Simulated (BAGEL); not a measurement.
# B2NH5O (SMILES BOBN): PBE0/6-311+G(d,p) (density fitting with qzvpp-jkfit)

Aim: the energy change on altering one bond length of B2NH5O at PBE0/6-311+G** (density fitting with qzvpp-jkfit), from 2 runs. 

Program for the calculation: BAGEL 1.2.2.

1 further run of the same task is left out (set aside as unsound or not needed). Runs told in other sessions of the task aren't counted.

## 1. The structure to begin with

B2NH5O has 9 atoms, charge 0, and is taken as a singlet. SMILES: `BOBN`. The shape is that of a GFN2-xTB optimisation. This is one conformer, not always the lowest.

Bond lengths: B1–O2 1.295 Å, O2–B3 1.322 Å, B3–N4 1.403 Å, B1–H5 1.185 Å, B1–H6 1.185 Å, B3–H7 1.177 Å, N4–H8 1.005 Å, N4–H9 1.002 Å. Angles: B1–O2–B3 178.8°, O2–B3–N4 120.4°, O2–B1–H5 120.0°, O2–B1–H6 119.9°, O2–B3–H7 120.1°, N4–B3–H7 119.5°, B3–N4–H8 122.6°, B3–N4–H9 123.8°, H5–B1–H6 120.1°, H8–N4–H9 113.6°.

## 2. The energy at PBE0/6-311+G(d,p) (density fitting with qzvpp-jkfit)

Input file job.json:

```json
{ "bagel": [

{
  "title": "molecule",
  "basis": "6-311+gss.json",
  "df_basis": "qzvpp-jkfit",
  "angstrom": true,
  "geometry": [
    { "atom": "B", "xyz": [   -0.554830,    1.774420,    0.183280 ] },
    { "atom": "O", "xyz": [   -0.246110,    0.526480,    0.337160 ] },
    { "atom": "B", "xyz": [    0.079630,   -0.748010,    0.469550 ] },
    { "atom": "N", "xyz": [    0.590370,   -1.467420,   -0.621680 ] },
    { "atom": "H", "xyz": [   -1.652690,    2.076220,   -0.143520 ] },
    { "atom": "H", "xyz": [    0.259820,    2.612800,    0.374500 ] },
    { "atom": "H", "xyz": [   -0.057600,   -1.287220,    1.506670 ] },
    { "atom": "H", "xyz": [    0.726140,   -1.053970,   -1.527620 ] },
    { "atom": "H", "xyz": [    0.855280,   -2.433300,   -0.578330 ] }
  ]
},
{ "title": "ks", "xc_func": "pbe0" },
{ "title": "print", "file": "orbitals.molden", "orbitals": true }

]}
```

The basis set 6-311+G** is read from a file made from the Basis Set Exchange's data (not shown).

The run is started by

```
$ BAGEL_NUM_THREADS=1 BAGEL job.json > job.out
```

Standard output:

```text
* using 1 threads per process

  ===============================================================
  ===============================================================

  *** Geometry ***

  { "atom" : "B", "xyz" : [     -1.048477,      3.353168,      0.346349 ] },
  { "atom" : "O", "xyz" : [     -0.465080,      0.994903,      0.637140 ] },
  { "atom" : "B", "xyz" : [      0.150479,     -1.413534,      0.887321 ] },
  { "atom" : "N", "xyz" : [      1.115638,     -2.773022,     -1.174805 ] },
  { "atom" : "H", "xyz" : [     -3.123131,      3.923487,     -0.271213 ] },
  { "atom" : "H", "xyz" : [      0.490989,      4.937476,      0.707702 ] },
  { "atom" : "H", "xyz" : [     -0.108848,     -2.432493,      2.847194 ] },
  { "atom" : "H", "xyz" : [      1.372206,     -1.991715,     -2.886783 ] },
  { "atom" : "H", "xyz" : [      1.616245,     -4.598271,     -1.092885 ] },

  Number of auxiliary basis functions:      394

  Since a DF basis is specified, we compute 2- and 3-index integrals:
    o Being stored without compression. Storage requirement is 0.044 GB

  Number of basis functions:      118
  Number of electrons      :       30

    * METHOD: MOLECULE                             0.20

  *** Kohn-Sham DFT ***

    * Removing 16022 points whose weight is below 1.00e-10
    * Grid points: 118132

  === Nuclear Repulsion ===
   102.5395877328

       - DIIS with orbital gradients will be used.

  === KS iteration (pbe0 / 6-311+gss.json) ===
      0       -137.01450089          0.19519056           0.44
      1       -121.28181855          0.14478283           0.43
      2       -127.85262801          0.21232796           0.44
      3       -170.84647313          0.11143993           0.44
      4       -173.99683747          0.09490019           0.44
      5       -175.90091143          0.08822858           0.43
      6       -180.39791910          0.07271767           0.43
      7       -164.40652406          0.15489134           0.43
      8       -182.51129359          0.01737333           0.43
      9       -182.57824140          0.00956120           0.43
     10       -182.61429591          0.00400706           0.43
     11       -182.61931451          0.00176863           0.43
     12       -182.62064225          0.00024354           0.43
     13       -182.62066109          0.00009752           0.43
     14       -182.62066415          0.00001523           0.43
     15       -182.62066425          0.00000340           0.43
     16       -182.62066425          0.00000153           0.43
     17       -182.62066425          0.00000106           0.43
     18       -182.62066425          0.00000027           0.48
     19       -182.62066425          0.00000015           0.47
     20       -182.62066425          0.00000003           0.43
     21       -182.62066425          0.00000001           0.43
    * SCF iteration converged.

    * Permanent dipole moment:
           (   -0.283384,     0.549791,     0.450011) a.u.

    * METHOD: KS                                  10.43

    * METHOD: PRINT                                0.03

  ===============================================================
```

It took 11 s on 1 thread of Arm Neoverse V1, shared host; peak memory 0.61 GiB.

## 3. The distorted shape, same level

Input file job.json:

```json
{ "bagel" : [

{
  "title" : "molecule",
  "basis" : "6-311+gss.json",
  "df_basis" : "qzvpp-jkfit",
  "angstrom" : true,
  "geometry" : [
    { "atom" : "B", "xyz" : [   -0.677025,    1.648666,    0.154598 ] },
    { "atom" : "O", "xyz" : [   -0.368305,    0.400726,    0.308478 ] },
    { "atom" : "B", "xyz" : [   -0.042565,   -0.873764,    0.440868 ] },
    { "atom" : "N", "xyz" : [    0.468175,   -1.593174,   -0.650362 ] },
    { "atom" : "H", "xyz" : [   -1.774885,    1.950466,   -0.172202 ] },
    { "atom" : "H", "xyz" : [    0.259820,    2.612800,    0.374500 ] },
    { "atom" : "H", "xyz" : [   -0.179795,   -1.412974,    1.477988 ] },
    { "atom" : "H", "xyz" : [    0.603945,   -1.179724,   -1.556302 ] },
    { "atom" : "H", "xyz" : [    0.733085,   -2.559054,   -0.607012 ] }
  ]
},
{ "title" : "ks", "xc_func" : "pbe0" },
{ "title" : "print", "file" : "orbitals.molden", "orbitals" : true }

]}
```

The basis set 6-311+G** is read from a file made from the Basis Set Exchange's data (not shown).

The run is started by

```
$ BAGEL_NUM_THREADS=1 BAGEL job.json > job.out
```

Standard output:

```text
* using 1 threads per process

  ===============================================================
  ===============================================================

  *** Geometry ***

  { "atom" : "B", "xyz" : [     -1.279392,      3.115527,      0.292148 ] },
  { "atom" : "O", "xyz" : [     -0.695996,      0.757262,      0.582939 ] },
  { "atom" : "B", "xyz" : [     -0.080436,     -1.651175,      0.833120 ] },
  { "atom" : "N", "xyz" : [      0.884723,     -3.010663,     -1.229006 ] },
  { "atom" : "H", "xyz" : [     -3.354047,      3.685847,     -0.325415 ] },
  { "atom" : "H", "xyz" : [      0.490989,      4.937476,      0.707702 ] },
  { "atom" : "H", "xyz" : [     -0.339763,     -2.670134,      2.792993 ] },
  { "atom" : "H", "xyz" : [      1.141291,     -2.229355,     -2.940985 ] },
  { "atom" : "H", "xyz" : [      1.385330,     -4.835911,     -1.147086 ] },

  Number of auxiliary basis functions:      394

  Since a DF basis is specified, we compute 2- and 3-index integrals:
    o Being stored without compression. Storage requirement is 0.044 GB

  Number of basis functions:      118
  Number of electrons      :       30

    * METHOD: MOLECULE                             0.21

  *** Kohn-Sham DFT ***

    * Removing 15839 points whose weight is below 1.00e-10
    * Grid points: 118315

  === Nuclear Repulsion ===
   102.0347141634

       - DIIS with orbital gradients will be used.

  === KS iteration (pbe0 / 6-311+gss.json) ===
      0       -137.14709061          0.19502139           0.45
      1       -121.70459717          0.14343916           0.43
      2       -128.53444414          0.22978149           0.45
      3       -169.43794074          0.12278453           0.48
      4       -174.42442878          0.08497907           0.48
      5       -181.19108097          0.06334084           0.47
      6       -180.15814243          0.06349786           0.46
      7       -181.76217871          0.04836014           0.45
      8       -182.54790445          0.01334568           0.46
      9       -182.59953272          0.00635350           0.45
     10       -182.61270781          0.00054770           0.45
     11       -182.61284742          0.00008476           0.45
     12       -182.61285021          0.00001622           0.44
     13       -182.61285032          0.00000559           0.44
     14       -182.61285033          0.00000225           0.44
     15       -182.61285033          0.00000093           0.43
     16       -182.61285033          0.00000058           0.42
     17       -182.61285033          0.00000021           0.42
     18       -182.61285033          0.00000004           0.42
     19       -182.61285033          0.00000001           0.43
    * SCF iteration converged.

    * Permanent dipole moment:
           (   -0.208265,     0.667381,     0.472505) a.u.

    * METHOD: KS                                   9.74

    * METHOD: PRINT                                0.03

  ===============================================================
```

Wall time 10 s (1 thread of Arm Neoverse V1, shared host); peak memory 0.61 GiB.

## 4. Outcome

At PBE0/6-311+G** (density fitting with qzvpp-jkfit):

| quantity | value |
| --- | --- |
| first shape: total energy | -182.62066 Eh |
| first shape: dipole moment | 1.94 D |
| first shape: HOMO energy | -7.68 eV |
| first shape: LUMO energy | -0.48 eV |
| first shape: HOMO–LUMO gap | 7.19 eV |
| distorted shape: total energy | -182.61285 Eh |
| distorted shape: dipole moment | 2.14 D |
| distorted shape: HOMO energy | -7.64 eV |
| distorted shape: LUMO energy | -0.54 eV |
| distorted shape: HOMO–LUMO gap | 7.10 eV |
| energy change with the B1–H6 bond stretched from 1.185 to 1.362 Å | 0.213 eV |

What this shows: With the B1–H6 bond stretched from 1.185 to 1.362 Å the energy rises by 0.21 eV (4.9 kcal/mol). The first shape isn't relaxed at this level, so the change isn't measured from a minimum.
